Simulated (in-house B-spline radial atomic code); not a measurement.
**Xe⁵⁺: excited configurations**

How much energy does it take to promote electrons of Xe⁵⁺ to other shells? Each configuration is solved by itself and compared with the reference.

Method: Dirac-Hartree-Fock, average of configuration, Fermi nucleus, basis-set limit. Code: in-house B-spline radial atomic code version 1.

### 1 Starting point

```
element       : xenon (Z = 54)
charge        : +5
electrons     : 49
configuration : [Kr] 4d10 5s2 5p1
Hamiltonian   : Dirac-Coulomb
nucleus       : Fermi, rms radius 4.786 fm
```

The outer shells:

[Kr] 4d10 5s2 5p1
```
[Kr] core
4d [↑↓][↑↓][↑↓][↑↓][↑↓]
5s [↑↓]
5p [↑ ][  ][  ]
```

The boxes draw the filling by Hund's rule, which heavy ions in jj coupling don't follow; these runs average over all states of the configuration.

Settings of the run:

```ini
Z = 54
electrons = 49.0
configuration = [Kr] 4d10 5s2 5p1
hamiltonian = dirac
method = hf
spin_polarised = False
nucleus = fermi
rms_radius = 4.7859
mass_number = 132
atomic_mass = 131.90415508346
speed_of_light = 137.035999084
```

This reference run was done before. Its total energy is -7441.107279 hartree, and its levels are (the highest eight at most):

```
orbital  occupation  energy (eV)  <r> (bohr)
  4s1/2           2      -290.13      0.7161
  4p1/2           2      -236.05      0.7467
  4p3/2           4      -223.24      0.7722
  4d3/2           4      -134.12      0.8591
  4d5/2           6      -132.00      0.8694
  5s1/2           2      -78.165       1.698
  5p1/2    0.333333      -65.950       1.864
  5p3/2    0.666667      -63.998       1.916
```

### 2 [Ar] 3d9 4s2 4p6 4d10 5s2 5d1 5f1

The settings differ from step 1 so:

```diff
@@ -2,3 +2,3 @@
 electrons = 49.0
-configuration = [Kr] 4d10 5s2 5p1
+configuration = [Ar] 3d9 4s2 4p6 4d10 5s2 5d1 5f1
 hamiltonian = dirac
```

Results of the run (chosen fields of its result record, rounded):

```text
{
  "status": "converged",
  "iterations": 10,
  "energy [hartree]": {"total": -7413.78785412, "kinetic": 7878.90277806, "nuclear": -17865.272103, "coulomb": 2750.1740692, "exact_exchange": -177.592598339},
  "breit [hartree]": {"gaunt": 6.415686, "retardation": -0.662611, "frequency_dependence": -0.06470158},
  "qed [hartree]": {"self_energy": 4.39469, "uehling": -0.6092872, "wichmann_kroll": 0.01441751},
  "recoil [hartree]": 0.0207723,
  "total_with_corrections [hartree]": -7404.27888845,
  "orbitals [hartree, bohr; first row names the columns]": [
    ["name", "occ", "eps", "<r>"],
    ["1s1/2", 2.0, -1281.8577, 0.026651],
    ["2s1/2", 2.0, -207.03486, 0.11396],
    ["2p1/2", 2.0, -194.25922, 0.096249],
    ["2p3/2", 4.0, -182.27713, 0.10198],
    ["3s1/2", 2.0, -46.920518, 0.30279],
    ["3p1/2", 2.0, -41.566866, 0.2932],
    ["3p3/2", 4.0, -39.196489, 0.30433],
    ["3d3/2", 3.6, -30.110066, 0.27735],
    ["3d5/2", 5.4, -29.613899, 0.28092],
    ["4s1/2", 2.0, -11.527841, 0.70327],
    ["4p1/2", 2.0, -9.5137086, 0.73019],
    ["4p3/2", 4.0, -9.0172307, 0.75437],
    ["4d3/2", 4.0, -5.6886322, 0.8218],
    ["4d5/2", 6.0, -5.603739, 0.83117],
    ["5s1/2", 2.0, -3.2025125, 1.6145],
    ["5d3/2", 0.4, -1.7955236, 2.2415],
    ["5d5/2", 0.6, -1.7836903, 2.2573],
    ["5f5/2", 0.42857, -1.0005236, 3.4602],
    ["5f7/2", 0.57143, -0.99923103, 3.4667]
  ],
  "sum_r [bohr^k]": {"-1": 330.8429, "1": 28.90882, "2": 39.8466},
  "energy_minus_base [hartree]": 27.3194245,
  "energy_minus_base_with_corrections [hartree]": 27.303759
}
```

Wall time 2.3 s (1 thread, shared host).

energy_minus_base is the energy less that of the reference run.

### 3 [Ar] 3d9 4s2 4p6 4d9 5s2 5p1 6p2

The settings differ from step 2 so:

```diff
@@ -2,3 +2,3 @@
 electrons = 49.0
-configuration = [Ar] 3d9 4s2 4p6 4d10 5s2 5d1 5f1
+configuration = [Ar] 3d9 4s2 4p6 4d9 5s2 5p1 6p2
 hamiltonian = dirac
```

Result record:

```text
{
  "status": "converged",
  "iterations": 13,
  "energy [hartree]": {"total": -7410.82998701, "kinetic": 7876.29908681, "nuclear": -17834.6062365, "coulomb": 2723.57499472, "exact_exchange": -176.097832082},
  "breit [hartree]": {"gaunt": 6.418678, "retardation": -0.6630961, "frequency_dependence": -0.06480936},
  "qed [hartree]": {"self_energy": 4.395769, "uehling": -0.6093929, "wichmann_kroll": 0.01442004},
  "recoil [hartree]": 0.02077688,
  "total_with_corrections [hartree]": -7401.31764155,
  "orbitals [hartree, bohr; first row names the columns]": [
    ["name", "occ", "eps", "<r>"],
    ["1s1/2", 2.0, -1282.4471, 0.026651],
    ["2s1/2", 2.0, -207.66003, 0.11396],
    ["2p1/2", 2.0, -194.88086, 0.096247],
    ["2p3/2", 4.0, -182.89989, 0.10198],
    ["3s1/2", 2.0, -47.524662, 0.30268],
    ["3p1/2", 2.0, -42.17227, 0.29305],
    ["3p3/2", 4.0, -39.800114, 0.30416],
    ["3d3/2", 3.6, -29.422635, 0.26756],
    ["3d5/2", 5.4, -28.938154, 0.27119],
    ["4s1/2", 2.0, -12.017969, 0.69864],
    ["4p1/2", 2.0, -9.9806015, 0.72406],
    ["4p3/2", 4.0, -9.4753357, 0.74764],
    ["4d3/2", 3.6, -7.4583988, 0.81788],
    ["4d5/2", 5.4, -7.3589622, 0.82656],
    ["5s1/2", 2.0, -3.4843741, 1.5645],
    ["5p1/2", 0.33333, -2.964186, 1.7319],
    ["5p3/2", 0.66667, -2.8702993, 1.7808],
    ["6p1/2", 0.66667, -1.3373731, 3.3406],
    ["6p3/2", 1.3333, -1.3097479, 3.4082]
  ],
  "sum_r [bohr^k]": {"-1": 330.275, "1": 30.62592, "2": 47.97648},
  "energy_minus_base [hartree]": 30.2772916,
  "energy_minus_base_with_corrections [hartree]": 30.2650059
}
```

It took 2.5 s on 1 thread, shared host.

### 4 Run with [Kr] 4d9 5s2 7p2

The settings differ from step 3 so:

```diff
@@ -2,3 +2,3 @@
 electrons = 49.0
-configuration = [Ar] 3d9 4s2 4p6 4d9 5s2 5p1 6p2
+configuration = [Kr] 4d9 5s2 7p2
 hamiltonian = dirac
```

Result record:

```text
{
  "status": "converged",
  "iterations": 10,
  "energy [hartree]": {"total": -7435.18688021, "kinetic": 7899.78783792, "nuclear": -17924.9777426, "coulomb": 2770.39383985, "exact_exchange": -180.390815357},
  "breit [hartree]": {"gaunt": 6.434792, "retardation": -0.664348, "frequency_dependence": -0.06454668},
  "qed [hartree]": {"self_energy": 4.392239, "uehling": -0.6090077, "wichmann_kroll": 0.01441088},
  "recoil [hartree]": 0.02075941,
  "total_with_corrections [hartree]": -7425.66258203,
  "orbitals [hartree, bohr; first row names the columns]": [
    ["name", "occ", "eps", "<r>"],
    ["1s1/2", 2.0, -1280.7095, 0.026651],
    ["2s1/2", 2.0, -205.89788, 0.11402],
    ["2p1/2", 2.0, -193.11237, 0.096301],
    ["2p3/2", 4.0, -181.13624, 0.10204],
    ["3s1/2", 2.0, -46.390648, 0.30443],
    ["3p1/2", 2.0, -41.03539, 0.29509],
    ["3p3/2", 4.0, -38.698484, 0.30639],
    ["3d3/2", 4.0, -29.404069, 0.27793],
    ["3d5/2", 6.0, -28.917326, 0.28154],
    ["4s1/2", 2.0, -11.654605, 0.71108],
    ["4p1/2", 2.0, -9.6405766, 0.73994],
    ["4p3/2", 4.0, -9.1607262, 0.76443],
    ["4d3/2", 3.6, -5.8912613, 0.83965],
    ["4d5/2", 5.4, -5.8108061, 0.84909],
    ["5s1/2", 2.0, -3.4921532, 1.6038],
    ["7p1/2", 0.66667, -0.82324213, 5.4599],
    ["7p3/2", 1.3333, -0.80994186, 5.5444]
  ],
  "sum_r [bohr^k]": {"-1": 331.9486, "1": 33.9153, "2": 87.71296},
  "energy_minus_base [hartree]": 5.92039838,
  "energy_minus_base_with_corrections [hartree]": 5.92006537
}
```

Run time: 1.9 s. Hardware: 1 thread, shared host.

### 5 Run with [Kr] 4d9 5s2 6s1 7f1

The settings differ from step 4 so:

```diff
@@ -2,3 +2,3 @@
 electrons = 49.0
-configuration = [Kr] 4d9 5s2 7p2
+configuration = [Kr] 4d9 5s2 6s1 7f1
 hamiltonian = dirac
```

Result record:

```text
{
  "status": "converged",
  "iterations": 10,
  "energy [hartree]": {"total": -7435.62471558, "kinetic": 7900.28228089, "nuclear": -17929.7722584, "coulomb": 2774.24950612, "exact_exchange": -180.384244189},
  "breit [hartree]": {"gaunt": 6.434559, "retardation": -0.6642681, "frequency_dependence": -0.06452172},
  "qed [hartree]": {"self_energy": 4.392832, "uehling": -0.6090885, "wichmann_kroll": 0.01441275},
  "recoil [hartree]": 0.02076184,
  "total_with_corrections [hartree]": -7426.10002817,
  "orbitals [hartree, bohr; first row names the columns]": [
    ["name", "occ", "eps", "<r>"],
    ["1s1/2", 2.0, -1280.6263, 0.026651],
    ["2s1/2", 2.0, -205.81445, 0.11402],
    ["2p1/2", 2.0, -193.02802, 0.096301],
    ["2p3/2", 4.0, -181.0518, 0.10204],
    ["3s1/2", 2.0, -46.306164, 0.30441],
    ["3p1/2", 2.0, -40.949261, 0.29509],
    ["3p3/2", 4.0, -38.612343, 0.30639],
    ["3d3/2", 4.0, -29.318248, 0.27794],
    ["3d5/2", 6.0, -28.831489, 0.28154],
    ["4s1/2", 2.0, -11.574492, 0.71109],
    ["4p1/2", 2.0, -9.5581212, 0.74031],
    ["4p3/2", 4.0, -9.0786589, 0.76485],
    ["4d3/2", 3.6, -5.8109553, 0.84033],
    ["4d5/2", 5.4, -5.7306446, 0.84979],
    ["5s1/2", 2.0, -3.4305721, 1.607],
    ["6s1/2", 1.0, -1.6249205, 3.0785],
    ["7f5/2", 0.42857, -0.46199554, 8.7487],
    ["7f7/2", 0.57143, -0.46161045, 8.757]
  ],
  "sum_r [bohr^k]": {"-1": 332.0374, "1": 34.72985, "2": 117.3709},
  "energy_minus_base [hartree]": 5.48256301,
  "energy_minus_base_with_corrections [hartree]": 5.48261923
}
```

Wall time 2.5 s (1 thread, shared host).

Radial density 4πr²n(r) and radial functions P(r) = rR(r):

```
r (bohr)      4πr²n    4d5/2    6s1/2    7f7/2
 0.00324      14.42   0.0001   0.0426   0.0000
 0.00524      28.12   0.0003   0.0585   0.0000
 0.00849      48.17   0.0012   0.0738   0.0000
  0.0137      66.96   0.0047   0.0783   0.0000
  0.0223      70.11   0.0171   0.0538   0.0000
  0.0360      62.02   0.0563  -0.0157   0.0002
  0.0583      78.05   0.1633  -0.1068   0.0012
  0.0945      88.45   0.3823  -0.1074   0.0054
   0.153      64.89   0.6292   0.0740   0.0204
   0.248      76.64   0.5074   0.1797   0.0606
   0.401      33.17  -0.3234  -0.1279   0.1318
   0.649      28.93  -1.1543  -0.2247   0.1917
    1.05      13.44  -0.9310   0.3312   0.1365
    1.70      2.410  -0.2643   0.1642  -0.1053
    2.75     0.6696  -0.0185  -0.6842  -0.2262
    4.46     0.1927  -0.0001  -0.3563   0.2552
    7.22    0.01730   0.0000  -0.0176  -0.1294
    11.7     0.1005   0.0000   0.0000  -0.3174
    18.9  0.0001272   0.0000   0.0000  -0.0113
    30.6  7.921e-12   0.0000   0.0000   0.0000
```

Clear maxima of the radial density (full grid of the record): 0.018, 0.074, 0.25, 0.65, 9.2 bohr.

X-ray form factor of the spherical density:

```
sinθ/λ (1/Å)  f (electrons)
           0         49.000
         0.1         46.078
         0.2         41.903
         0.3         37.331
         0.4         32.797
         0.6         25.391
         0.8         20.636
           1         17.616
         1.4         13.411
         1.8          9.923
         2.5          6.314
           4          3.991
           6          2.149
```

### 6 All configurations in order

| net move | configuration | energy above the reference (eV) | with Breit, QED, recoil (eV) | largest <r> (bohr) |
| --- | --- | --- | --- | --- |
| 4d, 5p → 6s, 7f | [Kr] 4d9 5s2 6s1 7f1 | 149.19 | 149.19 | 8.76 |
| 4d, 5p → 2×7p | [Kr] 4d9 5s2 7p2 | 161.10 | 161.09 | 5.54 |
| 3d, 5p → 5d, 5f | [Ar] 3d9 4s2 4p6 4d10 5s2 5d1 5f1 | 743.40 | 742.97 | 3.47 |
| 3d, 4d → 2×6p | [Ar] 3d9 4s2 4p6 4d9 5s2 5p1 6p2 | 823.89 | 823.55 | 3.41 |

What this shows: The energies run from 149.19 eV (4d, 5p → 6s, 7f) to 823.89 eV (3d, 4d → 2×6p). Koopmans' estimate of the ionisation threshold is 63.998 eV; 4 configurations exceed it by over 2 % and could autoionise. Two partly filled shells share a symmetry and can mix in the average, which may lower the energy, for: 3d, 5p → 5d, 5f; 3d, 4d → 2×6p. These are averages over configurations, without correlation, not spectroscopic levels.
